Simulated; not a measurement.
# Be3C: one candidate of a structure search, part 2 of 3

The task: take a trial cell of Be3C to zero force and stress.

DFT PBE, scalar-relativistic, plane waves, PAW. The steps go on from the part before.

### Step 4. A loose first relaxation

input.yaml reads:

```yaml
crystal:
  lattice:
    - [0.0, 2.354012, 3.80311502]
    - [1.9588251, 0.0, 3.80311502]
    - [1.9588251, 2.354012, 0.0]
  atoms:
    - { symbol: Be, position: [0.18552886, 0.18552886, 0.81447114] }
    - { symbol: Be, position: [0.81447114, 0.81447114, 0.18552886] }
    - { symbol: Be, position: [0.5, 0.5, 0.5] }
    - { symbol: C, position: [0.0, 0.0, 0.0] }
basis:
  ecutwfc: 420
kpoints:
  mp_grid: { grid: [6, 6, 6] }
hamiltonian:
  xc: pbe
scf:
  occupations: { method: gaussian, width: 0.1 }
  lower_state_search: "off"
output:
  forces: true
  stress: true
  eigenvalues: true
relax:
  adjacent_minimum: "off"
  f_tol: 0.04
  max_steps: 70
  cell: { stress_tol: 0.4 }
```

Run with:

```bash
dft run input.yaml --threads 1 --pin off --max-ram 2560MiB --backend cpu --events-out ev --progress --plain --runs-dir out
```

The program printed:

```text
Warning: RAYON_NUM_THREADS=1 ignored (pool sized by the plan → 1); use --threads N
Engine: dft, x86_64-unknown-linux-gnu
Pseudopotentials: kind: paw
Pseudopotential: Be, paw, valence charge 2, recommended cutoff 420 eV (normal), Be.paw
Pseudopotential: C, paw, valence charge 4, recommended cutoff 420 eV (normal), C.paw
Functional definition: PBE
  parameter kappa = 0.804
  parameter beta = 0.06672455060314922
  exchange = pbe_x(kappa = kappa, mu = beta*pi^2/3)
  correlation = pbe_c(beta = beta)
Crystal: 4 atoms, lattice volume = 35.073 Å³
Basis set: ecut = 420 eV, 685 PW (Γ), exchange–correlation on 60×60×48 points (8 copies of the dense FFT grid, shifted against one another)
Bands: 9, of which v1, the nominal top of the filled ones, is band 5 counted from 1 (4 counted from 0)
Symmetry: 8 space group operations
Space group: Fmmm (ITA 69), of the structure as read, at distance tolerance 3.3e-5 Å
k-points: 46 of 216
Non-local potential: Be, projectors of the file, l = 0: 2, l = 1: 2, l = 2: 1
Non-local potential: C, projectors of the file, l = 0: 2, l = 1: 2, l = 2: 1
PAW form: soft (Blöchl's): semilocal exchange-correlation on the pseudo side does not see the compensation charge
PAW one-centre angular grid: Be, 110 points (default); XC on 64 Gauss nodes
PAW one-centre angular grid: C, 110 points (default); XC on 64 Gauss nodes
Initial density: superposition of atomic densities (neutral atoms: chi_scale 0, normalization atom), corrected by the library's trained network
Initial wavefunctions: pseudopotential atomic-orbital guess
Functional: x = pbe(κ = 0.804, μ = 0.2195149727645171), c = pbe(β = 0.06672455060314922)
SCF iter   1: F=—  HF=-524.966613 eV  |F-HF|=—  |Δ(HF+E_count)|=         —  Δρ=1.23e-2  dr2=6.81e-2  ethr=1.77e-3  ⟨swp⟩=5.1  Hψ=3073  notcnv=0
preconditioner: auto → none  [metal: Δε(μ)=0.152 eV  Ē_g=9.693 eV  σ=0.100 eV  W_gap=0.49  n_scr=2 (ndim 8)  ℏωp=19.8 eV  f_vac=0.000  D(μ)=1.55/eV (n_scr^D=12)  sad-step TF]
SCF iter   2: F=—  HF=-524.953574 eV  |F-HF|=—  |Δ(HF+E_count)|=   1.30e-2  Δρ=7.41e-3  dr2=2.80e-2  ethr=6.81e-4  ⟨swp⟩=1.0  Hψ=782  notcnv=0
SCF iter   3: F=—  HF=-524.946981 eV  |F-HF|=—  |Δ(HF+E_count)|=   6.59e-3  Δρ=9.00e-4  dr2=4.36e-4  ethr=2.80e-4  ⟨swp⟩=2.1  Hψ=563  notcnv=0
SCF iter   4: F=—  HF=-524.946908 eV  |F-HF|=—  |Δ(HF+E_count)|=   7.31e-5  Δρ=2.01e-4  dr2=9.50e-6  ethr=4.36e-6  ⟨swp⟩=2.4  Hψ=649  notcnv=0
SCF iter   5: F=—  HF=-524.946896 eV  |F-HF|=—  |Δ(HF+E_count)|=   1.16e-5  Δρ=4.28e-5  dr2=2.32e-7  ethr=9.50e-8  ⟨swp⟩=2.1  Hψ=640  notcnv=0
SCF iter   6: F=-524.946896 eV  HF=-524.946896 eV  |F-HF|=3.33e-10  |Δ(HF+E_count)|=   1.80e-7  Δρ=4.35e-6  dr2=3.66e-9  ethr=1.00e-9  ⟨swp⟩=5.0  Hψ=1903  notcnv=0
SCF 1 converged in 6 iterations: F = -524.946896 eV  dr2 = 3.66e-9
relax step   1: F+E_penalty+E_count = -524.94689624 eV  Δ(F+E_penalty+E_count) = +0.000e0 eV  max|allowed force component| = 5.767e0 eV/Å  Δτ_max = 0.0000 Å  P = +23.756 GPa  Ω = 35.073 Å³  (6 SCF iters, dr2 threshold 1.00e-7 eV, accepted)
Crystal: 4 atoms, lattice volume = 35.503 Å³
Initial density: handed on by an earlier stage of this run
Initial wavefunctions: those handed on with the density
SCF iter   1: F=—  HF=-526.033311 eV  |F-HF|=—  |Δ(HF+E_count)|=         —  Δρ=3.06e-2  dr2=5.33e-1  ethr=3.10e-3  ⟨swp⟩=5.1  Hψ=2870  notcnv=0
preconditioner: auto → none  [metal: Δε(μ)=0.084 eV  Ē_g=9.357 eV  σ=0.100 eV  W_gap=0.42  n_scr=2 (ndim 8)  ℏωp=19.7 eV  f_vac=0.000  D(μ)=1.69/eV (n_scr^D=12)]
SCF iter   2: F=—  HF=-525.915752 eV  |F-HF|=—  |Δ(HF+E_count)|=   1.18e-1  Δρ=7.08e-3  dr2=1.45e-2  ethr=3.10e-3  ⟨swp⟩=2.0  Hψ=929  notcnv=0  defer=2
SCF iter   3: F=—  HF=-525.911318 eV  |F-HF|=—  |Δ(HF+E_count)|=   4.43e-3  Δρ=2.57e-3  dr2=2.19e-3  ethr=1.45e-4  ⟨swp⟩=2.2  Hψ=645  notcnv=0  defer=2
SCF iter   4: F=—  HF=-525.910967 eV  |F-HF|=—  |Δ(HF+E_count)|=   3.51e-4  Δρ=4.75e-4  dr2=7.43e-5  ethr=2.19e-5  ⟨swp⟩=2.1  Hψ=622  notcnv=0  defer=2
SCF iter   5: F=—  HF=-525.910926 eV  |F-HF|=—  |Δ(HF+E_count)|=   4.14e-5  Δρ=9.93e-5  dr2=4.92e-6  ethr=7.43e-7  ⟨swp⟩=2.3  Hψ=631  notcnv=0  defer=2
SCF iter   6: F=-525.910925 eV  HF=-525.910925 eV  |F-HF|=7.94e-9  |Δ(HF+E_count)|=   6.06e-7  Δρ=1.23e-5  dr2=2.58e-8  ethr=4.00e-9  ⟨swp⟩=5.3  Hψ=2107  notcnv=0
SCF 2 converged in 6 iterations: F = -525.910925 eV  dr2 = 2.58e-8
relax step   2: F+E_penalty+E_count = -525.91092535 eV  Δ(F+E_penalty+E_count) = -9.640e-1 eV  max|allowed force component| = 2.188e0 eV/Å  Δτ_max = 0.0245 Å  P = +9.833 GPa  Ω = 35.503 Å³  energy of the carried Pulay correction = -4.349e-4 eV  (6 SCF iters, dr2 threshold 4.00e-7 eV, accepted)
Crystal: 4 atoms, lattice volume = 35.318 Å³
Basis set: ecut = 420 eV, 681 PW (Γ), exchange–correlation on 60×60×48 points (8 copies of the dense FFT grid, shifted against one another)
iter 1 solved again at ethr=1.85e-3 eV; its pass at ethr=3.10e-3 eV (dr2=1.85e-1 eV) is discarded
SCF iter   1: F=—  HF=-526.509084 eV  |F-HF|=—  |Δ(HF+E_count)|=         —  Δρ=1.84e-2  dr2=1.79e-1  ethr=1.85e-3  ⟨swp⟩=1.0  Hψ=3632  notcnv=0
preconditioner: auto → none  [metal: Δε(μ)=0.007 eV  Ē_g=9.538 eV  σ=0.100 eV  W_gap=0.04  n_scr=2 (ndim 8)  ℏωp=19.8 eV  f_vac=0.000  D(μ)=1.75/eV (n_scr^D=12)]
SCF iter   2: F=—  HF=-526.469789 eV  |F-HF|=—  |Δ(HF+E_count)|=   3.93e-2  Δρ=5.71e-3  dr2=1.01e-2  ethr=1.79e-3  ⟨swp⟩=2.7  Hψ=649  notcnv=0
SCF iter   3: F=—  HF=-526.467029 eV  |F-HF|=—  |Δ(HF+E_count)|=   2.76e-3  Δρ=2.02e-3  dr2=1.34e-3  ethr=1.01e-4  ⟨swp⟩=1.7  Hψ=691  notcnv=0
SCF iter   4: F=—  HF=-526.466775 eV  |F-HF|=—  |Δ(HF+E_count)|=   2.53e-4  Δρ=2.42e-4  dr2=1.59e-5  ethr=1.34e-5  ⟨swp⟩=1.8  Hψ=607  notcnv=0
SCF iter   5: F=—  HF=-526.466695 eV  |F-HF|=—  |Δ(HF+E_count)|=   8.06e-5  Δρ=4.05e-5  dr2=3.09e-7  ethr=1.59e-7  ⟨swp⟩=2.1  Hψ=584  notcnv=0
SCF iter   6: F=-526.466695 eV  HF=-526.466695 eV  |F-HF|=4.96e-10  |Δ(HF+E_count)|=   1.30e-7  Δρ=2.24e-6  dr2=7.86e-10  ethr=3.09e-9  ⟨swp⟩=2.1  Hψ=1470  notcnv=0
the search or the solves at the SCF's close seem to have found levels that the self-consistency loop had missed (the run counts 1). By its estimate they hold under 1e-12 electrons; where the run keeps them, the occupations were computed again with them
SCF 3 converged in 6 iterations: F = -526.466695 eV  dr2 = 7.86e-10
relax step   3: F+E_penalty+E_count = -526.46669501 eV  Δ(F+E_penalty+E_count) = -5.558e-1 eV  max|allowed force component| = 5.578e-1 eV/Å  Δτ_max = 0.0002 Å  P = +3.870 GPa  Ω = 35.318 Å³  energy of the carried Pulay correction = -2.486e-4 eV  (6 SCF iters, dr2 threshold 4.00e-7 eV, accepted)
[... from here on, the SCF cycles and remarks between the steps are left out ...]
relax step   4: F+E_penalty+E_count = -526.90210241 eV  Δ(F+E_penalty+E_count) = -4.354e-1 eV  max|allowed force component| = 4.329e-2 eV/Å  Δτ_max = 0.0186 Å  P = +1.020 GPa  Ω = 34.943 Å³  energy of the carried Pulay correction = +1.330e-4 eV  (6 SCF iters, dr2 threshold 4.00e-7 eV, accepted)
relax step   5: F+E_penalty+E_count = -527.22970268 eV  Δ(F+E_penalty+E_count) = -3.276e-1 eV  max|allowed force component| = 2.278e-1 eV/Å  Δτ_max = 0.0290 Å  P = +1.530 GPa  Ω = 34.264 Å³  energy of the carried Pulay correction = +8.330e-4 eV  (6 SCF iters, dr2 threshold 4.00e-7 eV, accepted)
relax step   6: F+E_penalty+E_count = -527.36421851 eV  Δ(F+E_penalty+E_count) = -1.345e-1 eV  max|allowed force component| = 3.220e-1 eV/Å  Δτ_max = 0.0498 Å  P = -0.867 GPa  Ω = 35.258 Å³  energy of the carried Pulay correction = -1.874e-4 eV  (6 SCF iters, dr2 threshold 4.00e-7 eV, accepted)
relax step   7: F+E_penalty+E_count = -527.40849239 eV  Δ(F+E_penalty+E_count) = -4.427e-2 eV  max|allowed force component| = 2.337e-1 eV/Å  Δτ_max = 0.0075 Å  P = +2.319 GPa  Ω = 34.151 Å³  energy of the carried Pulay correction = +9.514e-4 eV  (6 SCF iters, dr2 threshold 4.00e-7 eV, accepted)
relax step   8: F+E_penalty+E_count = -527.41159135 eV  Δ(F+E_penalty+E_count) = -3.099e-3 eV  max|allowed force component| = 1.100e-1 eV/Å  Δτ_max = 0.0121 Å  P = -1.042 GPa  Ω = 34.647 Å³  energy of the carried Pulay correction = +4.363e-4 eV  (6 SCF iters, dr2 threshold 4.00e-7 eV, accepted)
relax step   9: F+E_penalty+E_count = -527.41370694 eV  Δ(F+E_penalty+E_count) = -2.116e-3 eV  max|allowed force component| = 2.868e-4 eV/Å  Δτ_max = 0.0036 Å  P = +0.016 GPa  Ω = 34.568 Å³  energy of the carried Pulay correction = +5.175e-4 eV  (6 SCF iters, dr2 threshold 4.00e-7 eV, accepted)
relax step  10: F+E_penalty+E_count = -527.45392210 eV  Δ(F+E_penalty+E_count) = -4.022e-2 eV  max|allowed force component| = 4.416e-2 eV/Å  Δτ_max = 0.0000 Å  P = +0.891 GPa  Ω = 34.568 Å³  stress off target by 2.54e0 GPa  SCF on the basis re-selected at this cell (its energy is not comparable with the rows above)  (6 SCF iters)
relax step  11: F+E_penalty+E_count = -527.45539151 eV  Δ(F+E_penalty+E_count) = -1.469e-3 eV  max|allowed force component| = 4.439e-3 eV/Å  Δτ_max = 0.0018 Å  P = +0.037 GPa  Ω = 34.776 Å³  energy of the carried Pulay correction = -2.353e-4 eV  (6 SCF iters, dr2 threshold 4.00e-7 eV, accepted)
iter 1 solved again at ethr=1.56e-8 eV; its pass at ethr=3.10e-3 eV (dr2=1.56e-6 eV) is discarded
SCF iter   1: F=—  HF=-527.455719 eV  |F-HF|=—  |Δ(HF+E_count)|=         —  Δρ=2.90e-5  dr2=4.74e-8  ethr=1.56e-8  ⟨swp⟩=3.1  Hψ=4049  notcnv=0
preconditioner: auto → none  [metal: Δε(μ)=0.049 eV  Ē_g=10.129 eV  σ=0.100 eV  W_gap=0.27  n_scr=2 (ndim 8)  ℏωp=19.9 eV  f_vac=0.000  D(μ)=1.27/eV (n_scr^D=10)]
SCF iter   2: F=—  HF=-527.455641 eV  |F-HF|=—  |Δ(HF+E_count)|=   7.86e-5  Δρ=1.39e-5  dr2=9.27e-9  ethr=4.74e-10  ⟨swp⟩=2.0  Hψ=629  notcnv=0
iter 3 did not close the SCF: its close was put off for the readings that it lacked (scf_convergence_deferred on its scf_iter line)
SCF iter   3: F=-527.455641 eV  HF=-527.455641 eV  |F-HF|=3.98e-9  |Δ(HF+E_count)|=   3.19e-8  Δρ=5.01e-6  dr2=1.70e-9  ethr=9.27e-11  ⟨swp⟩=2.6  Hψ=661  notcnv=0
iter 4 did not close the SCF: its close was put off for the readings that it lacked (scf_convergence_deferred on its scf_iter line)
SCF iter   4: F=-527.455641 eV  HF=-527.455641 eV  |F-HF|=2.40e-11  |Δ(HF+E_count)|=   4.63e-9  Δρ=5.18e-7  dr2=4.14e-11  ethr=1.70e-11  ⟨swp⟩=2.7  Hψ=663  notcnv=0
iter 5 did not close the SCF: its close was put off for the readings that it lacked (scf_convergence_deferred on its scf_iter line)
SCF iter   5: F=-527.455641 eV  HF=-527.455641 eV  |F-HF|=1.14e-12  |Δ(HF+E_count)|=  4.14e-11  Δρ=1.15e-7  dr2=1.38e-12  ethr=1.00e-12  ⟨swp⟩=1.1  Hψ=425  notcnv=0
SCF iter   6: F=-527.455641 eV  HF=-527.455641 eV  |F-HF|=2.27e-13  |Δ(HF+E_count)|=  1.59e-12  Δρ=4.29e-9  dr2=1.06e-14  ethr=1.00e-12  ⟨swp⟩=1.0  Hψ=1012  notcnv=0
SCF 12 converged in 6 iterations: F = -527.455641 eV  dr2 = 1.06e-14
relax step  12: F+E_penalty+E_count = -527.45564085 eV  Δ(F+E_penalty+E_count) = -2.493e-4 eV  max|allowed force component| = 4.393e-3 eV/Å  Δτ_max = 0.0000 Å  P = +0.049 GPa  Ω = 34.776 Å³  stress off target by 1.28e-1 GPa  SCF on the basis re-selected at this cell (its energy is not comparable with the rows above)  (6 SCF iters)
basis re-selected at this cell: Δ(F+E_penalty+E_count) = -2.493e-4 eV, ΔP = +0.011 GPa vs the last step (what re-selecting the basis moved, of the pressure what is left beyond the Pulay correction that the steps carried, after the strain that the cell walked since its last selection, with what the two solves' SCF thresholds leave and, on support functions, any second-order correction that the steps lacked; it is no measure of the basis error at this ecutwfc). This SCF's stress stands 1.28e-1 GPa from its target on what of the cell is left free (relax.cell.stress_tol is 4.00e-1 GPa) and its largest allowed force component is 4.39e-3 eV/Å (relax.f_tol is 4.00e-2 eV/Å): within both
SCF converged after 6 iterations
Free energy (F): -527.455641 eV
Harris-Foulkes:  -527.455641 eV  (|F-HF|=2.27e-13)
Internal energy: -527.449265 eV  (E = F + TS)
E sigma→0 (E₀):  -527.452453 eV
Entropy (-TS):   -0.006376 eV (-1.594 meV/atom)
Fermi energy:    6.661221 eV
--- Per-component energies (eV) ---
  E_band       = 14.741783
  E_kinetic    = 148.127779
  E_local      = -152.319757  (includes V_loc(G=0)·N_el)
  E_nonlocal   = 41.609412
  E_hartree    = 54.010587
  E_xc         = -106.035696
  E_vxc        = -120.195372  (∫ρ·V_xc dr)
  E_paw        = -277.564030  (= ΣΔE_a)
  E_vpaw       = -10.501458  (= ΣTr[D̂ρ^β])
  E_aug_tail   = 0.000006  (compensation charges beyond the density's cutoff)
  E_ewald      = -235.277565
  E_smearing   = -0.006376  (= −TS)
  E_closure    = 0.000000  (closes the sum)
  Σ components = -527.455641   (vs F -527.455641, Δ=0.00e0)
--- Forces (eV/Å), atoms counted from 1 ---
  atom   1  Be     0.00000000     0.00000000     0.00439341
  atom   2  Be    -0.00000000    -0.00000000    -0.00439341
  atom   3  Be     0.00000000     0.00000000     0.00000000
  atom   4  C      0.00000000     0.00000000    -0.00000000
  max |Σ_I F_I| component: 2.78e-17 eV/Å
--- Stress (GPa, compression-positive) ---
        0.003079      -0.000000       0.000000
       -0.000000       0.014853       0.000000
        0.000000       0.000000       0.127872
  P = ⅓ Tr σ = 0.0486 GPa (0.486 kbar)
--- Band table (eV; the first three rows and the last of 46) ---
  k-point 0: bands = ["-6.8619", "-0.1167", "0.5399", "5.2031", "8.3639", "12.8902", "13.0499", "15.0254", "15.7369"]
  k-point 1: bands = ["-6.4848", "-0.0111", "1.2731", "4.4574", "7.6602", "9.8257", "13.7327", "14.4340", "16.1005"]
  k-point 2: bands = ["-5.4842", "0.5827", "1.5920", "3.6839", "6.2490", "7.9578", "11.9416", "14.8075", "14.9885"]
  k-point 45: bands = ["-6.7429", "-1.8904", "3.5769", "5.1250", "8.2641", "9.3072", "14.1887", "16.2314", "16.2350"]
--- Relaxed structure (10 steps of the walk, 10 accepted, 2 SCFs on fresh bases) ---
  F+E_penalty+E_count = -527.45564085 eV   max|allowed force component| = 4.393e-3 eV/Å   (the final SCF, on the basis selected at the relaxed cell)
  cell:  # Å, volume = 34.7757 Å³
    - [-7.490669860989845e-33, 2.0832696370019073, 4.8705399673736]
    - [1.7136558547524545, 3.4972950329847104e-17, 4.8705399673736]
    - [1.7136558547524545, 2.0832696370019073, 2.1647187718204753e-17]
  atoms:
    - { symbol: Be, position: [0.17587287048842906, 0.17587287048842895, 0.8241271295115707] }
    - { symbol: Be, position: [0.8241271295115709, 0.8241271295115709, 0.17587287048842892] }
    - { symbol: Be, position: [0.5, 0.5, 0.4999999999999999] }
    - { symbol: C, position: [-1.1492395010004674e-19, -1.1492395010004694e-19, 1.1492395010004694e-19] }
```

Run time: 5.6 s. Hardware: 1 thread of AMD EPYC 9R45 (Zen 5), shared host; peak memory 0.38 GiB.

Relaxation path:

| step | energy from step 1 (eV/cell) | largest force component (eV/Å) | pressure (GPa) | volume (Å³) |
| --- | --- | --- | --- | --- |
| 1 | 0.0000 | 5.7671 | 23.76 | 35.07 |
| 2 | -0.9640 | 2.1881 | 9.83 | 35.50 |
| 3 | -1.5198 | 0.5578 | 3.87 | 35.32 |
| 4 | -1.9552 | 0.0433 | 1.02 | 34.94 |
| 5 | -2.2828 | 0.2278 | 1.53 | 34.26 |
| 6 | -2.4173 | 0.3220 | -0.87 | 35.26 |
| 7 | -2.4616 | 0.2337 | 2.32 | 34.15 |
| 8 | -2.4647 | 0.1100 | -1.04 | 34.65 |
| 9 | -2.4668 | 0.0003 | 0.02 | 34.57 |
| 10 | -2.5070 | 0.0442 | 0.89 | 34.57 |
| 11 | -2.5085 | 0.0044 | 0.04 | 34.78 |
| 12 | -2.5087 | 0.0044 | 0.05 | 34.78 |

Step 1 is the start. Steps 10, 12 each repeat the geometry before them on a plane-wave basis chosen anew, so the energy can jump there without any move.

Lengths and angles in the start's conventional setting:

|  | before | after | change |
| --- | --- | --- | --- |
| a (Å) | 3.918 | 3.427 | -12.5 % |
| b (Å) | 4.708 | 4.167 | -11.5 % |
| c (Å) | 7.606 | 9.741 | +28.1 % |
| volume (Å³/atom) | 8.77 | 8.69 | -0.8 % |
| shortest distance (Å) | 1.411 | 1.713 | +21.4 % |
| space group (0.01 Å) | Fmmm | Fmmm | same |

Forces and stress were held to the start's 8 operations: a distortion of lower symmetry was not tested.

### Step 5. Spin check on a coarse mesh

input.yaml reads:

```yaml
crystal:
  lattice:
    - [0.0, 2.083269637, 4.8705399674]
    - [1.7136558548, 0.0, 4.8705399674]
    - [1.7136558548, 2.083269637, 0.0]
  atoms:
    - { symbol: Be, position: [0.1758728705, 0.1758728705, 0.8241271295] }
    - { symbol: Be, position: [0.8241271295, 0.8241271295, 0.1758728705] }
    - { symbol: Be, position: [0.5, 0.5, 0.5] }
    - { symbol: C, position: [0.0, 0.0, 0.0], spin: 1.0 }
basis:
  ecutwfc: 420
kpoints:
  mp_grid: { grid: [6, 6, 6] }
hamiltonian:
  xc: pbe
scf:
  occupations: { method: gaussian, width: 0.1 }
  lower_state_search: "off"
output:
  forces: true
  stress: true
  eigenvalues: true
  populations: true
magnetization:
  spin_polarized: true
```

Run with:

```bash
dft run input.yaml --threads 1 --pin off --max-ram 2560MiB --backend cpu --events-out ev --progress --plain --runs-dir out
```

The program printed, cut to the lines that bear on the results:

```text
[...]
SCF converged after 15 iterations
Magnetization: 0.0000 μB (5.0000 up, 5.0000 down)
Absolute magnetization: 0.0000 μB (∫|ρ↑−ρ↓|, with the PAW one-centre terms)
Spin contamination: 0.0000 ħ² per cell (⟨S²⟩ above its minimum at these occupations)
[...]
  P = ⅓ Tr σ = 0.0486 GPa (0.486 kbar)
--- Band table (eV; the first three rows and the last of 92) ---
  k-point 0 ↑: bands = ["-6.8619", "-0.1167", "0.5399", "5.2031", "8.3639", "12.8901", "13.0499", "15.0254", "15.7369", "16.9997"]
[...]
--- Löwdin populations: 4 sites ---
  site symbol       q [e]    m [muB]
     0     Be      1.0575     0.0000
     1     Be      1.0575     0.0000
     2     Be      0.5427     0.0000
     3      C      6.0295     0.0000
  spilling = 0.131262 (of n_electrons = 10.000000)
```

Run time: 1.6 s. Hardware: 1 thread of AMD EPYC 9R45 (Zen 5), shared host; peak memory 0.37 GiB.

Per atom:

```csv
atom,Löwdin electrons
Be1,1.06
Be2,1.06
Be3,0.54
C4,6.03
```

The Löwdin counts miss 1.31 of the 10 electrons, which the atomic orbitals do not span, so they are no charges.

The same cell is solved with trial moments on C. The largest site moment that stays is 0.00 μB and the cell's total 0.00 μB. The workflow keeps spin only above 0.25 μB on a site, so the next run goes without spin.

(Part 2 of 3 ends here.)
